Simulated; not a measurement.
**LiInPS4 (element-swapped structure): how the settings move a single-point run**

Question: which choices in the input matter for LiInPS4 (element-swapped structure)?

Computed with the unnamed code (reference: DFT PBE, plane waves, PAW, scalar-relativistic, no spin polarisation, unless a step's input says otherwise).

**1. The system as given**

It takes space group I-4 (No. 82, tetragonal). The conventional cell has a = 5.902 Å, b = 5.902 Å, c = 9.169 Å, α = 90.00°, β = 90.00°, γ = 90.00°. P (site symmetry -4) is surrounded by 4 S at 2.10 Å. Around Li (site symmetry -4) lie 4 S at 2.48 Å. Around S (site symmetry 1) lie 1 P at 2.10 Å and 1 In at 2.40 Å and 1 Li at 2.48 Å. Around In (site symmetry -4) lie 4 S at 2.40 Å.

Coordinates:

```xyz
7
Lattice="0.0000 5.9019 0.0000 5.9019 0.0000 0.0000 2.9509 2.9509 -4.5843" Properties=species:S:1:pos:R:3 pbc="T T T"
P     2.9509    5.9019   -2.2921
Li    2.9509    2.9509    0.0000
S     7.5986    4.5869   -3.3484
S     1.6360    1.2541   -1.2359
S     4.2051    7.2168   -3.3484
S     4.2659    4.6477   -1.2359
In    0.0000    0.0000    0.0000
```

**2. The reference run**

The input, input.yaml:

```yaml
crystal:
  lattice:
    - [0.0, 5.901859, 0.0]
    - [5.901859, 0.0, 0.0]
    - [2.950929, 2.950929, -4.584278]
  atoms:
    - { symbol: P, position: [0.75, 0.25, 0.5] }
    - { symbol: Li, position: [0.5, 0.5, 0.0] }
    - { symbol: S, position: [0.412, 0.9223, 0.7304] }
    - { symbol: S, position: [0.0777, 0.1424, 0.2696] }
    - { symbol: S, position: [0.8576, 0.3473, 0.7304] }
    - { symbol: S, position: [0.6527, 0.588, 0.2696] }
    - { symbol: In, position: [0.0, 0.0, 0.0] }
  symmetry: { tolerance: 0.0003 }
kpoints:
  mp_grid: { grid: [4, 4, 4], shift: [0, 0, 0] }
magnetization:
  spin_polarized: false
scf:
  occupations: { method: gaussian, width: 0.1565 }
hamiltonian:
  pseudopotentials: { kind: paw }
  xc: pbe
basis:
  ecutwfc: 420
output:
  forces: true
  stress: true
  eigenvalues: true
```

Started as:

```bash
$ dft run input.yaml --threads 1 --pin off --max-ram 2560MiB --backend cpu --events-out ev --progress --plain --runs-dir out
```

The log of the run, shortened:

```text
Warning: RAYON_NUM_THREADS=1 ignored (pool sized by the plan → 1); use --threads N
[...]
Pseudopotentials: kind: paw
Pseudopotential: P, paw, valence charge 5, recommended cutoff 420 eV (normal), P.paw
Pseudopotential: Li, paw, valence charge 3, recommended cutoff 420 eV (normal), Li.paw
Pseudopotential: S, paw, valence charge 6, recommended cutoff 420 eV (normal), S.paw
Pseudopotential: In, paw, valence charge 13, recommended cutoff 420 eV (normal), In.paw
Functional definition: PBE
[...]
Crystal: 7 atoms, lattice volume = 159.679 Å³
Basis set: ecut = 420 eV, 3119 PW (Γ), exchange–correlation on 80×80×90 points (8 copies of the dense FFT grid, shifted against one another)
Bands: 30, of which v1, the nominal top of the filled ones, is band 23 counted from 1 (22 counted from 0)
Symmetry: 4 space group operations
Space group: I-4 (ITA 82), of the structure as read, at distance tolerance 1.6e-3 Å
k-points: 14 of 64 (time reversal used)
[...]
SCF iter   1: F=—  HF=-10169.105831 eV  |F-HF|=—  |Δ(HF+E_count)|=         —  Δρ=4.38e-3  dr2=3.95e-2  ethr=1.77e-3  ⟨swp⟩=7.2  Hψ=2222  notcnv=0
[...]
SCF iter   8: F=-10169.091687 eV  HF=-10169.091687 eV  |F-HF|=1.90e-8  |Δ(HF+E_count)|=   3.53e-8  Δρ=3.68e-6  dr2=1.92e-8  ethr=2.22e-10  ⟨swp⟩=10.6  Hψ=2241  notcnv=0
[...]
SCF converged after 8 iterations
Free energy (F): -10169.091687 eV
[...]
E sigma→0 (E₀):  -10169.064209 eV
Entropy (-TS):   -0.054956 eV (-7.851 meV/atom)
Fermi energy:    6.633571 eV
[...]
--- Forces (eV/Å), atoms counted from 1 ---
  atom   1  P     -0.00000000    -0.00000000    -0.00000000
  atom   2  Li     0.00000000     0.00000000     0.00000000
  atom   3  S     -1.24204331    -0.04936187     0.06687306
  atom   4  S     -0.04936188     1.24204331    -0.06687305
  atom   5  S      1.24204331     0.04936188     0.06687291
  atom   6  S      0.04936187    -1.24204331    -0.06687292
  atom   7  In     0.00000000     0.00000000    -0.00000000
[...]
--- Stress (GPa, compression-positive) ---
        7.179252       0.000002      -0.000000
       -0.000002       7.179252      -0.000000
       -0.000000      -0.000000       5.341245
  P = ⅓ Tr σ = 6.5666 GPa (65.666 kbar)
--- Band table (eV; the first three rows and the last of 14) ---
[...]
```

Wall time 6.5 s (1 thread of Arm Neoverse V1, shared host); peak memory 0.37 GiB.

**3. Changing settings: xc_grid 4**

input.yaml, as its differences from that of step 2:

```diff
@@ -25,2 +25,3 @@
   ecutwfc: 420
+  xc_grid: 4
 output:
```

Started as:

```bash
$ dft run input.yaml --threads 1 --pin off --max-ram 2560MiB --backend cpu --events-out ev --progress --plain --runs-dir out
```

The log of the run, shortened:

```text
Warning: RAYON_NUM_THREADS=1 ignored (pool sized by the plan → 1); use --threads N
[...]
[... 6 set-up lines as earlier in the session ...]
[...]
Crystal: 7 atoms, lattice volume = 159.679 Å³
Basis set: ecut = 420 eV, 3119 PW (Γ), exchange–correlation on 160×160×180 points (64 copies of the dense FFT grid, shifted against one another)
Bands: 30, of which v1, the nominal top of the filled ones, is band 23 counted from 1 (22 counted from 0)
[... 2 set-up lines as earlier in the session ...]
[...]
SCF iter   8: F=-10169.091700 eV  HF=-10169.091700 eV  |F-HF|=1.91e-8  |Δ(HF+E_count)|=   3.55e-8  Δρ=3.69e-6  dr2=1.91e-8  ethr=2.22e-10  ⟨swp⟩=10.6  Hψ=2239  notcnv=0
[...]
SCF converged after 8 iterations
Free energy (F): -10169.091700 eV
[...]
E sigma→0 (E₀):  -10169.064222 eV
Entropy (-TS):   -0.054956 eV (-7.851 meV/atom)
Fermi energy:    6.633572 eV
[...]
--- Forces (eV/Å), atoms counted from 1 ---
  atom   1  P     -0.00000000    -0.00000000    -0.00000000
  atom   2  Li     0.00000000     0.00000000     0.00000000
  atom   3  S     -1.24204470    -0.04936247     0.06687278
  atom   4  S     -0.04936248     1.24204470    -0.06687278
  atom   5  S      1.24204471     0.04936248     0.06687264
  atom   6  S      0.04936247    -1.24204471    -0.06687265
  atom   7  In     0.00000000     0.00000000    -0.00000000
[...]
--- Stress (GPa, compression-positive) ---
        7.179262       0.000002      -0.000000
       -0.000002       7.179262      -0.000000
       -0.000000      -0.000000       5.341252
  P = ⅓ Tr σ = 6.5666 GPa (65.666 kbar)
--- Band table (eV; the first three rows and the last of 14) ---
[...]
```

Wall time 8.6 s (1 thread of Arm Neoverse V1, shared host); peak memory 0.53 GiB.

Changing the numerical grids leaves the energy as it was (0.0 meV/atom).

**4. Changing settings: pseudopotentials.source jth, dispersion d3bj, ecutwfc 300 eV**

input.yaml, as its differences from that of step 2:

```diff
@@ -21,6 +21,7 @@
 hamiltonian:
-  pseudopotentials: { kind: paw }
+  pseudopotentials: { kind: paw, source: jth }
   xc: pbe
+  dispersion: d3bj
 basis:
-  ecutwfc: 420
+  ecutwfc: "300 eV"
 output:
```

Started as:

```bash
$ dft run input.yaml --threads 1 --pin off --max-ram 2560MiB --backend cpu --events-out ev --progress --plain --runs-dir out
```

The log of the run:

```text
Warning: basis.ecutwfc = 300 eV is below the records' recommended 9000 eV, and the density's cutoff is lower with it unless basis.ecutrho_ratio is high enough to keep the records' density cutoff: compare with a run at a higher cutoff
Warning: <dir> the checks of this P dataset prove no rule for summing its radial tables, as where they were carried onto another mesh than they were made on, and Gregory's rule is taken, under which a leading mesh point left out moves its sums only by what lay on the interval it spanned. That does not make them correct, and they differ from Quantum ESPRESSO's on this file; a re-export a fraction of a mesh step off can move them. hamiltonian.pseudopotentials.radial_quadrature: simpson_from_first_knot sums it by `pw.x`'s rule; on a PAW file no value gives `pw.x`'s numbers. What more to know: hamiltonian.pseudopotentials.radial_quadrature, in the input reference
Warning: <dir> the checks of this Li dataset prove no rule for summing its radial tables, as where they were carried onto another mesh than they were made on, and Gregory's rule is taken, under which a leading mesh point left out moves its sums only by what lay on the interval it spanned. That does not make them correct, and they differ from Quantum ESPRESSO's on this file; a re-export a fraction of a mesh step off can move them. hamiltonian.pseudopotentials.radial_quadrature: simpson_from_first_knot sums it by `pw.x`'s rule; on a PAW file no value gives `pw.x`'s numbers. What more to know: hamiltonian.pseudopotentials.radial_quadrature, in the input reference
Warning: <dir> the checks of this S dataset prove no rule for summing its radial tables, as where they were carried onto another mesh than they were made on, and Gregory's rule is taken, under which a leading mesh point left out moves its sums only by what lay on the interval it spanned. That does not make them correct, and they differ from Quantum ESPRESSO's on this file; a re-export a fraction of a mesh step off can move them. hamiltonian.pseudopotentials.radial_quadrature: simpson_from_first_knot sums it by `pw.x`'s rule; on a PAW file no value gives `pw.x`'s numbers. What more to know: hamiltonian.pseudopotentials.radial_quadrature, in the input reference
Warning: <dir> the checks of this In dataset prove no rule for summing its radial tables, as where they were carried onto another mesh than they were made on, and Gregory's rule is taken, under which a leading mesh point left out moves its sums only by what lay on the interval it spanned. That does not make them correct, and they differ from Quantum ESPRESSO's on this file; a re-export a fraction of a mesh step off can move them. hamiltonian.pseudopotentials.radial_quadrature: simpson_from_first_knot sums it by `pw.x`'s rule; on a PAW file no value gives `pw.x`'s numbers. What more to know: hamiltonian.pseudopotentials.radial_quadrature, in the input reference
Warning: RAYON_NUM_THREADS=1 ignored (pool sized by the plan → 1); use --threads N
Engine: dft, aarch64-unknown-linux-gnu
[... 1 set-up line as earlier in the session ...]
Pseudopotential: P, paw, valence charge 5, recommended cutoff 840 eV (normal), P.paw
Pseudopotential: Li, paw, valence charge 3, recommended cutoff 1170 eV (normal), Li.paw
Pseudopotential: S, paw, valence charge 6, recommended cutoff 780 eV (normal), S.paw
Pseudopotential: In, paw, valence charge 13, recommended cutoff 9000 eV (normal), In.paw
[... 1 set-up line as earlier in the session ...]
  parameter kappa = 0.804
  parameter beta = 0.06672455060314922
  exchange = pbe_x(kappa = kappa, mu = beta*pi^2/3)
  correlation = pbe_c(beta = beta)
Crystal: 7 atoms, lattice volume = 159.679 Å³
Basis set: ecut = 300 eV, 1889 PW (Γ), exchange–correlation on 72×72×72 points (8 copies of the dense FFT grid, shifted against one another)
Bands: 30, of which v1, the nominal top of the filled ones, is band 23 counted from 1 (22 counted from 0)
[... 2 set-up lines as earlier in the session ...]
k-points: 14 of 64 (time reversal used)
Non-local potential: P, projectors of the file, l = 0: 2, l = 1: 2
Non-local potential: Li, projectors of the file, l = 0: 3, l = 1: 2
Non-local potential: S, projectors of the file, l = 0: 2, l = 1: 2
Non-local potential: In, projectors of the file, l = 0: 2, l = 1: 2, l = 2: 2
PAW form: soft (Blöchl's): semilocal exchange-correlation on the pseudo side does not see the compensation charge
PAW one-centre angular grid: P, 110 points (default); XC on 89 of its mesh's 817 points in the sphere
PAW one-centre angular grid: Li, 110 points (default); XC on 64 Gauss nodes
PAW one-centre angular grid: S, 110 points (default); XC on 64 Gauss nodes
PAW one-centre angular grid: In, 590 points (default); XC on 96 Gauss nodes
Initial density: superposition of atomic densities (chi_scale 0.1, normalization cell, long waves kept (reshape's long-wave potential 0.01 eV rms))
Initial wavefunctions: pseudopotential atomic-orbital guess
Functional: x = pbe(κ = 0.804, μ = 0.2195149727645171), c = pbe(β = 0.06672455060314922)
SCF iter   1: F=—  HF=-10161.085270 eV  |F-HF|=—  |Δ(HF+E_count)|=         —  Δρ=5.56e-2  dr2=3.47e0  ethr=3.10e-3  ⟨swp⟩=10.6  Hψ=3097  notcnv=0
preconditioner: auto → LDOS  [metal: Δε(μ)=0.021 eV  Ē_g=12.525 eV  σ=0.157 eV  W_gap=0.07  n_scr=26 (ndim 8)  ℏωp=19.3 eV  f_vac=0.013  D(μ)=5.30/eV (n_scr^D=34)  β→1.0]
SCF iter   2: F=—  HF=-10159.958142 eV  |F-HF|=—  |Δ(HF+E_count)|=    1.13e0  Δρ=2.64e-2  dr2=7.27e-1  ethr=3.10e-3  ⟨swp⟩=3.0  Hψ=991  notcnv=0  defer=22
SCF iter   3: F=—  HF=-10159.823228 eV  |F-HF|=—  |Δ(HF+E_count)|=   1.35e-1  Δρ=8.75e-3  dr2=1.57e-1  ethr=1.62e-3  ⟨swp⟩=2.0  Hψ=781  notcnv=0  defer=22
SCF iter   4: F=—  HF=-10159.801872 eV  |F-HF|=—  |Δ(HF+E_count)|=   2.14e-2  Δρ=4.49e-3  dr2=6.33e-2  ethr=3.49e-4  ⟨swp⟩=2.1  Hψ=553  notcnv=0  defer=22
SCF iter   5: F=—  HF=-10159.788246 eV  |F-HF|=—  |Δ(HF+E_count)|=   1.36e-2  Δρ=2.18e-3  dr2=1.04e-2  ethr=1.41e-4  ⟨swp⟩=2.2  Hψ=558  notcnv=0  defer=22
SCF iter   6: F=—  HF=-10159.785115 eV  |F-HF|=—  |Δ(HF+E_count)|=   3.13e-3  Δρ=5.73e-4  dr2=8.30e-4  ethr=2.31e-5  ⟨swp⟩=2.7  Hψ=694  notcnv=0  defer=22
SCF iter   7: F=—  HF=-10159.785133 eV  |F-HF|=—  |Δ(HF+E_count)|=   1.78e-5  Δρ=1.05e-4  dr2=2.27e-5  ethr=1.84e-6  ⟨swp⟩=2.0  Hψ=605  notcnv=0  defer=22
SCF iter   8: F=—  HF=-10159.785146 eV  |F-HF|=—  |Δ(HF+E_count)|=   1.36e-5  Δρ=3.44e-5  dr2=2.45e-6  ethr=5.04e-8  ⟨swp⟩=3.4  Hψ=926  notcnv=0  defer=22
SCF iter   9: F=—  HF=-10159.785147 eV  |F-HF|=—  |Δ(HF+E_count)|=   5.40e-7  Δρ=1.21e-5  dr2=2.88e-7  ethr=5.44e-9  ⟨swp⟩=2.0  Hψ=620  notcnv=0  defer=22
SCF iter  10: F=-10159.785147 eV  HF=-10159.785147 eV  |F-HF|=1.41e-9  |Δ(HF+E_count)|=  8.99e-10  Δρ=2.51e-6  dr2=1.12e-8  ethr=2.22e-10  ⟨swp⟩=18.1  Hψ=2682  notcnv=0
SCF 1 converged in 10 iterations: F = -10159.785147 eV  dr2 = 1.12e-8
SCF converged after 10 iterations
Free energy (F): -10159.785147 eV
Harris-Foulkes:  -10159.785147 eV  (|F-HF|=1.41e-9)
Internal energy: -10159.729894 eV  (E = F + TS)
E sigma→0 (E₀):  -10159.757521 eV
Entropy (-TS):   -0.055252 eV (-7.893 meV/atom)
Fermi energy:    6.628936 eV
--- Per-component energies (eV) ---
  E_band       = -223.752823
  E_kinetic    = 985.603252
  E_local      = -2831.234014  (includes V_loc(G=0)·N_el)
  E_nonlocal   = 624.561624
  E_hartree    = 1031.178699
  E_xc         = -689.269946
  E_vxc        = -632.635670  (∫ρ·V_xc dr)
  E_paw        = -7223.011983  (= ΣΔE_a)
  E_vpaw       = -432.405640  (= ΣTr[D̂ρ^β])
  E_aug_tail   = 0.001180  (compensation charges beyond the density's cutoff)
  E_ewald      = -2055.725611
  E_disp       = -1.833096  (pairwise vdW)
  E_smearing   = -0.055252  (= −TS)
  E_closure    = 0.000000  (closes the sum)
  Σ components = -10159.785147   (vs F -10159.785147, Δ=0.00e0)
--- Forces (eV/Å), atoms counted from 1 ---
  atom   1  P     -0.00000000    -0.00000000    -0.00000000
  atom   2  Li     0.00000000     0.00000000     0.00000000
  atom   3  S     -1.34207008    -0.12234907     0.01157046
  atom   4  S     -0.12234907     1.34207008    -0.01157045
  atom   5  S      1.34207009     0.12234907     0.01157030
  atom   6  S      0.12234907    -1.34207009    -0.01157031
  atom   7  In     0.00000000     0.00000000    -0.00000000
  max |Σ_I F_I| component: 1.11e-16 eV/Å
--- Stress (GPa, compression-positive) ---
        5.683381      -0.000000      -0.000000
        0.000000       5.683381      -0.000000
       -0.000000      -0.000000       3.675596
  P = ⅓ Tr σ = 5.0141 GPa (50.141 kbar)
--- Band table (eV; the first three rows and the last of 14) ---
  k-point 0: bands = ["-40.7204", "-10.8657", "-10.2644", "-10.2071", "-10.2071", "-9.8413", "-9.8354", "-7.8587", "-7.8587", "-7.3885", "-4.9114", "-1.1092", "-1.1092", "-0.2456", "0.0117", "0.7253", "2.1729", "2.3798", "2.3798", "3.0246", "3.0246", "3.3425", "6.4659", "7.0328", "7.5502", "8.5486", "8.5486", "9.5391", "10.5401", "10.8606"]
  k-point 1: bands = ["-40.7179", "-10.8802", "-10.1835", "-10.1835", "-10.0768", "-9.8482", "-9.8205", "-7.9130", "-7.9130", "-7.9006", "-4.3425", "-1.0666", "-0.8355", "-0.8355", "0.2042", "1.5600", "2.0365", "2.2865", "2.2865", "2.6879", "3.0228", "3.0228", "6.6709", "7.4860", "7.8050", "8.0432", "8.0432", "8.9359", "10.7048", "10.7048"]
  k-point 2: bands = ["-40.7182", "-10.8914", "-10.1712", "-10.1712", "-9.8959", "-9.8607", "-9.7297", "-8.4032", "-7.9678", "-7.9678", "-3.7681", "-1.6521", "-0.5024", "-0.5024", "0.4144", "1.6227", "1.9424", "1.9424", "2.0584", "2.5801", "3.2887", "3.2887", "6.2774", "7.3901", "7.3901", "7.4966", "8.5379", "9.0400", "10.8452", "10.8452"]
  k-point 13: bands = ["-40.7209", "-10.8665", "-10.2933", "-10.1790", "-9.8627", "-9.8378", "-9.7310", "-8.5800", "-7.8872", "-7.7119", "-3.9031", "-2.1851", "-0.6489", "-0.5540", "1.0399", "1.3774", "1.6134", "2.1904", "2.3933", "2.8671", "3.2159", "3.4749", "6.4877", "7.0937", "7.4706", "8.2366", "8.6768", "9.6254", "9.9793", "10.7384"]
```

It took 5.3 s on 1 thread of Arm Neoverse V1, shared host; peak memory 0.32 GiB.

A change of potentials puts the total energy on another scale; the pressure goes from 6.6 to 5.0 GPa and the largest force goes from 1.24 to 1.35 eV/Å. The dispersion term and cutoff changed too. The cutoff is under what these potentials recommend, as the log warns, so basis error is mixed in.

(Part 1 of 2 ends here.)
